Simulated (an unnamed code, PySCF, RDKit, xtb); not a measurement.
# Solving CH2NSb, step by step, part 2 of 2

Task: start from the formula CH2NSb, draw up candidate structures, narrow them down in stages, and characterise the one that lies lowest at 298.15 K.

xtb, the unnamed code and PySCF; isolated molecules. The steps go on from the part before.

### 11 c651at at CCSD(T)/def2-TZVPP

input.yaml

```yaml
crystal:
  periodic: [false, false, false]
  atoms:
    - {symbol: C, position_ang: [-0.847848, -2.654192, -1.019458]}
    - {symbol: "N", position_ang: [-0.349395, -1.494595, -0.972476]}
    - {symbol: Sb, position_ang: [-1.046373, 0.099812, 0.106931]}
    - {symbol: H, position_ang: [-0.369780, -3.418734, -1.642656]}
    - {symbol: H, position_ang: [-1.745020, -2.982082, -0.477621]}
basis:
  gaussian: {orbitals: def2-TZVPP}
magnetization: {spin_polarized: true, initial_magnetization: 2}
correlation: {method: ccsd_t, frozen_orbitals: {C: 1, Sb: 4, "N": 1, H: 0}}
scf: {omitted_lower_state_checks: [cluster_reference]}
```

Command:

```console
$ dft run input.yaml --threads 2 --pin off --max-ram 4350MiB --events-out events.jsonl --progress --plain --runs-dir runs
```

The log of the run, shortened:

```text
Warning: RAYON_NUM_THREADS=2 ignored (pool sized by the plan → 2); use --threads N
Functional definition: HF
  name "HF"
[...]
1004 factors; integrals over basis functions are off by at most 9.2e-4 eV
[...]
mean field -9054.62583565 eV, -332.7513620143 hartree, gradient 2.2e-6 eV, S^2 2.121354; 3 other end points of the search recorded, 0 dependent functions left out
6 core orbitals not correlated: weight in the atoms' cores, before any rotation towards them, 1.000 or more for the frozen orbitals, at most 0.000 for the correlated occupied ones
reference -9054.62583565 eV, -332.7513620143 hartree; 14, 12 occupied and 120, 122 virtual orbitals, 1004 factors
second order -17.79167008 eV of doubles, -0.00000000 eV of singles
cycle   1  -17.41080802 eV  change    3.8e-1 eV  update   1.1e-1
[...]
cycle  12  -18.11500124 eV  change    1.2e-5 eV  update   3.2e-5
perturbative correction -0.72113267 eV, -0.0265011370 hartree
Total energy: -9073.46196956 eV, -333.4435771680 hartree
Checks for a lower state left out: cluster_reference
```

Run time: 32 s. Hardware: 2 threads of Intel Xeon 6975P-C (Granite Rapids), shared host; peak memory 2.4 GiB.

For c651a the log finds that unrestricted Hartree-Fock orbitals lie lower, a sign to watch the closed-shell reference there.

### 12 Free energies and the winner

Energies in kcal/mol from c579a; G adds the thermal terms to the CCSD(T)/def2-TZVPP energy. The columns left of the relaxed level are at the tight-binding geometries.

| label | SMILES | spin | r2SCAN-D4/def2-SVP | B3LYP-D4/def2-TZVP | HF/def2-TZVPP | MP2/def2-TZVPP | CCSD(T)/def2-TZVPP | G | share at equilibrium | T1 |
| --- | --- | --- | --- | --- | --- | --- | --- | --- | --- | --- |
| c579a | N#[C][SbH2] | singlet | 0.0 | 0.0 | 0.0 | 0.0 | 0.0 | 0.0 | 100.0 % | 0.015 |
| c651at | [CH2][N][Sb] ‡ | triplet | 21.6 | 12.6 | -0.4 | 21.1 | 17.0 | 21.4 | < 0.1 % | 0.027 |
| c651a | [CH2][N][Sb] ‡ | singlet | 14.6 | 15.0 | 28.2 | 24.3 | 22.0 | 27.4 | < 0.1 % | 0.031 |

‡ marks the bonded skeleton alone, with all bonds drawn single: no Lewis structure was assigned that passes a check against the bond lengths.

Lowest found: c579a, `N#[C][SbH2]`, a singlet of point group Cs. Bond lengths: C1–N2 1.153 Å, C1–Sb3 2.126 Å, Sb3–H4 1.712 Å, Sb3–H5 1.712 Å. Angles: N2–C1–Sb3 174.5°, C1–Sb3–H4 91.7°, C1–Sb3–H5 91.7°, H4–Sb3–H5 91.4°.

```xyz
5

C    -1.6317   -2.9234   -0.5877
N    -2.3215   -3.8384   -0.7175
Sb   -0.4290   -1.2243   -0.1571
H    -0.8691   -0.4743   -1.6319
H     0.9421   -1.9456   -0.8859
```

### 13 Density, orbitals and dipole (PBE0/def2-TZVPD)

input.yaml

```yaml
basis:
  gaussian:
    orbitals: def2-TZVPD
crystal:
  periodic: [false, false, false]
  atoms:
    - symbol: C
      position_ang: [-1.631735, -2.923400, -0.587726]
    - symbol: "N"
      position_ang: [-2.321450, -3.838407, -0.717516]
    - symbol: Sb
      position_ang: [-0.428991, -1.224342, -0.157145]
    - symbol: H
      position_ang: [-0.869117, -0.474339, -1.631929]
    - symbol: H
      position_ang: [0.942128, -1.945588, -0.885873]
magnetization:
  spin_polarized: false
  initial_magnetization: 0
hamiltonian:
  xc: pbe0
output: {forces: true, orbitals: {seedname: orbitals}}
```

Command:

```console
$ dft run input.yaml --threads 2 --pin off --max-ram 4350MiB --events-out events.jsonl --progress --plain --runs-dir runs
```

The log of the run, shortened:

```text
Warning: RAYON_NUM_THREADS=2 ignored (pool sized by the plan → 2); use --threads N
Functional definition: PBE0
  name "PBE0"
[...]
938 factors; their error is unknown
[...]
mean field -9094.10642511 eV, -334.2022469162 hartree, gradient 6.3e-5 eV, S^2 0.000000; 0 other end points of the search recorded, 0 dependent functions left out
[...]
reference -9094.10645705 eV, -334.2022480899 hartree; 19, 19 occupied and 129, 129 virtual orbitals, 938 factors
Total energy: -9094.10645705 eV, -334.2022480899 hartree
Atom 0 at    -1.631735    -2.923400    -0.587726 Å, force     0.104943     0.147945     0.037139 eV/Å
Atom 1 at    -2.321450    -3.838407    -0.717516 Å, force     0.033428     0.042875     0.003271 eV/Å
Atom 2 at    -0.428991    -1.224342    -0.157145 Å, force    -0.082571    -0.174880    -0.144395 eV/Å
Atom 3 at    -0.869117    -0.474339    -1.631929 Å, force     0.016502    -0.044042     0.070276 eV/Å
Atom 4 at     0.942128    -1.945588    -0.885873 Å, force    -0.072303     0.028102     0.033710 eV/Å
Dipole moment:     0.530034     0.734487     0.161574 e Å
```

Wall time 1.2 s (2 threads of Intel Xeon 6975P-C (Granite Rapids), shared host).

### 14 Frequencies after a tight-binding relaxation (GFN2-xTB)

start.xyz

```xyz
5
c579a
C     -1.631735    -2.923400    -0.587726
N     -2.321450    -3.838407    -0.717516
Sb    -0.428991    -1.224342    -0.157145
H     -0.869117    -0.474339    -1.631929
H      0.942128    -1.945588    -0.885873
```

Command:

```console
$ xtb start.xyz --gfn 2 --ohess tight
```

The log of the run, shortened:

```text
* xtb version 6.7.1
[...]
          :  # basis functions                  20          :
[...]
          :  # electrons                        16          :
[...]
          :  Hamiltonian                  GFN2-xTB          :
[...]
          :  net charge                          0          :
          :  unpaired electrons                  0          :
[...]
   *** convergence criteria satisfied after 11 iterations ***
[...]
   *** GEOMETRY OPTIMIZATION CONVERGED AFTER 9 ITERATIONS ***
[...]
   *** convergence criteria satisfied after 3 iterations ***
[...]
         ::                     SUMMARY                     ::
         :::::::::::::::::::::::::::::::::::::::::::::::::::::
         :: total energy              -8.214676155547 Eh    ::
         :: gradient norm              0.000191075194 Eh/a0 ::
         :: HOMO-LUMO gap              4.302615826896 eV    ::
         ::.................................................::
         :: SCC energy                -8.330806257902 Eh    ::
         :: -> isotropic ES            0.016391185975 Eh    ::
         :: -> anisotropic ES          0.002391443217 Eh    ::
         :: -> anisotropic XC          0.015063674287 Eh    ::
         :: -> dispersion             -0.002661349556 Eh    ::
         :: repulsion energy           0.116130102355 Eh    ::
         :: add. restraining           0.000000000000 Eh    ::
         :: total charge               0.000000000000 e     ::
         :::::::::::::::::::::::::::::::::::::::::::::::::::::
[...]
         8        2.0000           -0.4048215             -11.0158 (HOMO)
         9                         -0.2467033              -6.7131 (LUMO)
[...]
     #   Z          covCN         q      C6AA      α(0)
     1   6 C        1.810     0.020    30.662     8.948
     2   7 N        0.916    -0.199    25.302     7.272
Molecule has the following symmetry elements: (sigma)
It seems to be the Cs point group
     3  51 Sb       2.786     0.278   364.386    36.347
     4   1 H        0.941    -0.049     4.074     3.156
     5   1 H        0.941    -0.049     4.074     3.156
[...]
          | TOTAL ENERGY               -8.214676155548 Eh   |
          | TOTAL ENTHALPY             -8.189877660004 Eh   |
          | TOTAL FREE ENERGY          -8.223140677045 Eh   |
          | GRADIENT NORM               0.000191162062 Eh/α |
[...]
```

### 15 Electronic excitations (TD-PBE0/def2-SVPD)

An in-house driver calls PySCF's response routines at TD-PBE0/def2-SVPD; it has no typed input.

The log of the run:

```text
coarse grid: 23272 points
cycle   1  E = -332.0257752534  dE = -2.356e+01  |g| = 2.942e+00  |ddm| = 1.213e+01
cycle   2  E = -329.1978348653  dE =  2.828e+00  |g| = 4.111e+00  |ddm| = 1.039e+01
cycle   3  E = -333.8679506771  dE = -4.670e+00  |g| = 8.275e-01  |ddm| = 4.607e+00
cycle   4  E = -333.9815744564  dE = -1.136e-01  |g| = 6.461e-01  |ddm| = 1.944e+00
cycle   5  E = -334.0750663636  dE = -9.349e-02  |g| = 2.269e-01  |ddm| = 7.598e-01
cycle   6  E = -334.0871843066  dE = -1.212e-02  |g| = 7.179e-02  |ddm| = 2.528e-01
cycle   7  E = -334.0883654991  dE = -1.181e-03  |g| = 1.204e-02  |ddm| = 7.908e-02
cycle   8  E = -334.0884205624  dE = -5.506e-05  |g| = 2.474e-03  |ddm| = 1.911e-02
cycle   9  E = -334.0884224778  dE = -1.915e-06  |g| = 2.974e-04  |ddm| = 3.326e-03
final grid: 46992 points
cycle  10  E = -334.0884164348  dE =  1.487e-08  |g| = 5.285e-04  |ddm| = 2.642e-03
cycle  11  E = -334.0884161452  dE =  2.896e-07  |g| = 1.265e-03  |ddm| = 1.575e-03
cycle  12  E = -334.0884164979  dE = -3.527e-07  |g| = 5.920e-05  |ddm| = 1.066e-03
cycle  13  E = -334.0884164991  dE = -1.192e-09  |g| = 1.108e-05  |ddm| = 9.401e-05
cycle  14  E = -334.0884164992  dE = -3.661e-11  |g| = 1.742e-06  |ddm| = 1.587e-05
converged SCF energy = -334.0884164992

Static polarisability (au): isotropic 56.919, principal 49.754 50.020 70.984

Singlet excitations
state   eV       nm        f      main configurations
  1   5.9384    208.8   0.07359   H->L 0.94
  2   6.1924    200.2   0.05816   H->L+1 0.88
  3   6.7321    184.2   0.08826   H->L+2 0.94
  4   6.9509    178.4   0.01057   H-1->L 0.89
  5   7.2988    169.9   0.02111   H-2->L+1 0.63, H->L+4 0.10, H-3->L+1 0.09
  6   7.3213    169.3   0.05238   H-1->L+1 0.35, H->L+3 0.24, H-2->L 0.18
  7   7.5592    164.0   0.00902   H-2->L 0.69, H-1->L+1 0.25
  8   7.7110    160.8   0.00873   H-2->L+1 0.24, H-4->L 0.21, H->L+4 0.19

Triplet excitations (Tamm-Dancoff, eV): 4.8357 5.0319 5.8118
```

The roots found:

| excited state | energy (eV) | strength |
| --- | --- | --- |
| 1 | 5.938 | 0.0736 |
| 2 | 6.192 | 0.0582 |
| 3 | 6.732 | 0.0883 |
| 4 | 6.951 | 0.0106 |
| 5 | 7.299 | 0.0211 |
| 6 | 7.321 | 0.0524 |
| 7 | 7.559 | 0.0090 |
| 8 | 7.711 | 0.0087 |

### 16 The cation at the same geometry (PBE0/def2-TZVPD)

Edit input.yaml of step 13 so:

```diff
@@ -1,4 +1 @@
-basis:
-  gaussian:
-    orbitals: def2-TZVPD
 crystal:
@@ -16,7 +13,10 @@
       position_ang: [0.942128, -1.945588, -0.885873]
+basis:
+  gaussian:
+    orbitals: def2-TZVPD
 magnetization:
-  spin_polarized: false
-  initial_magnetization: 0
+  spin_polarized: true
+  initial_magnetization: 1
+total_charge: 1
 hamiltonian:
-  xc: pbe0
-output: {forces: true, orbitals: {seedname: orbitals}}
+  xc: {name: PBE0}
```

Command:

```console
$ dft run input.yaml --threads 2 --pin off --max-ram 4350MiB --events-out events.jsonl --progress --plain --runs-dir runs
```

The log of the run:

```text
Warning: RAYON_NUM_THREADS=2 ignored (pool sized by the plan → 2); use --threads N
[... 2 set-up lines as earlier in the session ...]
  parameter a = 0.25
  parameter kappa = 0.804
  parameter beta = 0.06672455060314922
  exchange = (1 - a)*pbe_x(kappa = kappa, mu = beta*pi^2/3) + a*exact_x
  correlation = pbe_c(beta = beta)
938 factors; their error is unknown
mean field evaluation 1: about -9065.4132 eV, gradient 5.9e1 eV
mean field evaluation 2: about -8810.9483 eV, gradient 1.4e2 eV
mean field evaluation 4: about -9082.9350 eV, gradient 1.0e1 eV
mean field evaluation 8: about -9083.4019 eV, gradient 5.3e-1 eV
mean field evaluation 16: about -9083.5689 eV, gradient 3.3e-3 eV
mean field -9083.56888498 eV, -333.8149994587 hartree, gradient 4.1e-5 eV, S^2 0.760922; 2 other end points of the search recorded, 0 dependent functions left out
reference -9083.56891509 eV, -333.8150005655 hartree; 19, 18 occupied and 129, 130 virtual orbitals, 938 factors
Total energy: -9083.56891509 eV, -333.8150005655 hartree
```

It took 2.5 s on 2 threads of Intel Xeon 6975P-C (Granite Rapids), shared host.

Difference from the parent: 10.54 eV.

### 17 The anion at the same geometry (PBE0/def2-TZVPD)

input.yaml

```yaml
crystal:
  periodic: [false, false, false]
  atoms:
    - {symbol: C, position_ang: [-1.631735, -2.923400, -0.587726]}
    - {symbol: N, position_ang: [-2.321450, -3.838407, -0.717516]}
    - {symbol: Sb, position_ang: [-0.428991, -1.224342, -0.157145]}
    - {symbol: H, position_ang: [-0.869117, -0.474339, -1.631929]}
    - {symbol: H, position_ang: [0.942128, -1.945588, -0.885873]}
basis:
  gaussian:
    orbitals: def2-TZVPD
total_charge: -1
scf:
  lower_state_search: "off"
hamiltonian:
  xc: pbe0
magnetization:
  spin_polarized: true
  initial_magnetization: 1
```

Command:

```console
$ dft run input.yaml --threads 2 --pin off --max-ram 4350MiB --events-out events.jsonl --progress --plain --runs-dir runs
```

The log of the run, shortened:

```text
Warning: RAYON_NUM_THREADS=2 ignored (pool sized by the plan → 2); use --threads N
[... 2 set-up lines as earlier in the session ...]
[...]
938 factors; their error is unknown
[...]
mean field -9093.84143409 eV, -334.1925086757 hartree, gradient 9.2e-6 eV, S^2 0.752906; 0 other end points of the search recorded, 0 dependent functions left out
reference -9093.84147968 eV, -334.1925103509 hartree; 20, 19 occupied and 128, 129 virtual orbitals, 938 factors
Total energy: -9093.84147968 eV, -334.1925103509 hartree
Checks for a lower state left out: stability, starts, cluster_reference, orbital_swaps, neighbouring_geometries, increment
```

It took 1.9 s on 2 threads of Intel Xeon 6975P-C (Granite Rapids), shared host.

Parent less the species with the added electron: -0.26 eV. The extra electron isn't bound at this geometry, so the number measures the basis, not the molecule.

### 18 The triplet at the same geometry (PBE0/def2-TZVPD)

input.yaml

```yaml
crystal:
  periodic: [false, false, false]
  atoms:
    - {symbol: C, position_ang: [-1.631735, -2.923400, -0.587726]}
    - {symbol: "N", position_ang: [-2.321450, -3.838407, -0.717516]}
    - {symbol: Sb, position_ang: [-0.428991, -1.224342, -0.157145]}
    - {symbol: H, position_ang: [-0.869117, -0.474339, -1.631929]}
    - {symbol: H, position_ang: [0.942128, -1.945588, -0.885873]}
basis:
  gaussian: {orbitals: def2-TZVPD}
magnetization: {spin_polarized: true, initial_magnetization: 2}
hamiltonian: {xc: {name: PBE0}}
```

Command:

```console
$ dft run input.yaml --threads 2 --pin off --max-ram 4350MiB --events-out events.jsonl --progress --plain --runs-dir runs
```

The log of the run, shortened:

```text
Warning: RAYON_NUM_THREADS=2 ignored (pool sized by the plan → 2); use --threads N
[... 7 set-up lines as earlier in the session ...]
938 factors; their error is unknown
mean field evaluation 1: about -9074.0821 eV, gradient 4.9e1 eV
mean field evaluation 2: about -8820.5075 eV, gradient 1.4e2 eV
mean field evaluation 4: about -9087.5990 eV, gradient 1.4e1 eV
mean field evaluation 8: about -9088.8776 eV, gradient 4.2e-1 eV
mean field evaluation 16: about -9089.0493 eV, gradient 4.2e-3 eV
mean field evaluation 32: about -9089.2770 eV, gradient 1.2e-3 eV
mean field -9089.27697562 eV, -334.0247679209 hartree, gradient 3.6e-6 eV, S^2 2.005643; 2 other end points of the search recorded, 0 dependent functions left out
reference -9089.27701143 eV, -334.0247692370 hartree; 20, 18 occupied and 128, 130 virtual orbitals, 938 factors
Total energy: -9089.27701143 eV, -334.0247692370 hartree
```

Wall time 6 s (2 threads of Intel Xeon 6975P-C (Granite Rapids), shared host); peak memory 0.5 GiB.

It lies 4.83 eV above the singlet.

### 19 Stability of the closed-shell solution (PBE0/def2-SVP)

geometry.xyz

```xyz
5

C     -1.631735    -2.923400    -0.587726
N     -2.321450    -3.838407    -0.717516
Sb    -0.428991    -1.224342    -0.157145
H     -0.869117    -0.474339    -1.631929
H      0.942128    -1.945588    -0.885873
```

job.py

```python
from pyscf import gto, dft

mol = gto.Mole()
mol.atom = 'geometry.xyz'
mol.verbose = 3
mol.ecp = {'Sb': 'def2-svp'}
mol.basis = 'def2-svp'
mol.max_memory = 3100
mol.charge = 0
mol.spin = 0
mol.build()

myscf = dft.RKS(mol, xc='pbe0')
myscf = myscf.density_fit(auxbasis='def2-universal-jkfit')
myscf.max_cycle = 100
myscf.grids.level = 3
myscf.kernel()
if not myscf.converged:
    myscf = myscf.newton().run(myscf.mo_coeff, myscf.mo_occ)

etot = myscf.e_tot
print('E = %.10f Eh' % etot)
mo_i, mo_e, stable_i, stable_e = myscf.stability(internal=True, external=True, return_status=True)
print('stable: internal', stable_i, 'external', stable_e)
```

Command:

```console
$ OMP_NUM_THREADS=2 python job.py
```

The log of the run:

```text
converged SCF energy = -334.083381048232
E = -334.0833810482 Eh
<class 'pyscf.df.df_jk.DFRKS'> wavefunction is stable in the internal stability analysis
<class 'pyscf.df.df_jk.DFRKS'> wavefunction is stable in the real -> complex stability analysis
<class 'pyscf.df.df_jk.DFRKS'> wavefunction is stable in the RHF/RKS -> UHF/UKS stability analysis
stable: internal True external True
```

### 20 Outcome

The summary covers parts 1 to 2.

| quantity | value |
| --- | --- |
| lowest structure found | N#[C][SbH2], singlet, Cs |
| next finalist | [CH2][N][Sb] ‡, triplet, 21.4 kcal/mol higher in G |
| share at equilibrium, among the finalists | 100.0 % |
| funnel | 24 starts, 15 minima at GFN2-xTB, 7 screening runs, 1 rescued, 3 relaxed, 3 ranked |
| harmonic wavenumbers, lowest and highest (B3LYP-D4/def2-TZVP) | 231 and 2288 cm⁻¹ |
| rotational constants, same geometry | 2.866, 0.09716, 0.09706 cm⁻¹ |
| dipole moment (PBE0/def2-TZVPD) | 4.42 D |
| HOMO energy (PBE0/def2-TZVPD) | -8.38 eV |
| LUMO energy (PBE0/def2-TZVPD) | -1.36 eV |
| HOMO–LUMO gap (PBE0/def2-TZVPD) | 7.02 eV |
| lowest excitation (TD-PBE0/def2-SVPD) | 5.94 eV (f = 0.074) |
| strongest of the states computed, same level | 6.73 eV (f = 0.088) |
| lowest triplet excitation, same level, Tamm-Dancoff | 4.84 eV |
| vertical ionisation energy | 10.54 eV |
| vertical electron affinity | -0.26 eV (unbound: the value depends on the basis) |
| vertical triplet less singlet | +4.83 eV |

In words: `N#[C][SbH2]` comes out lowest. Among the finalists first place is clear (21.4 kcal/mol); structures outside the list aren't covered. r2SCAN-D4/def2-SVP, B3LYP-D4/def2-TZVP and MP2/def2-TZVPP already put its bonding pattern lowest among the structures in one piece; HF/def2-TZVPP favours the triplet [CH2][N][Sb] ‡. A large T1 diagnostic among the finalists warns that one reference determinant may not suffice. It concerns: the finalist [CH2][N][Sb] ‡ (singlet). Spin-orbit coupling, which matters for elements this heavy, is left out. The search is not exhaustive (a finite list of starts, one conformer a finalist), so a lower isomer can't be ruled out. The lowest isomer need not be the one that is made and kept in a bottle, which depends on barriers.

‡ marks the bonded skeleton alone, with all bonds drawn single: no Lewis structure was assigned that passes a check against the bond lengths.
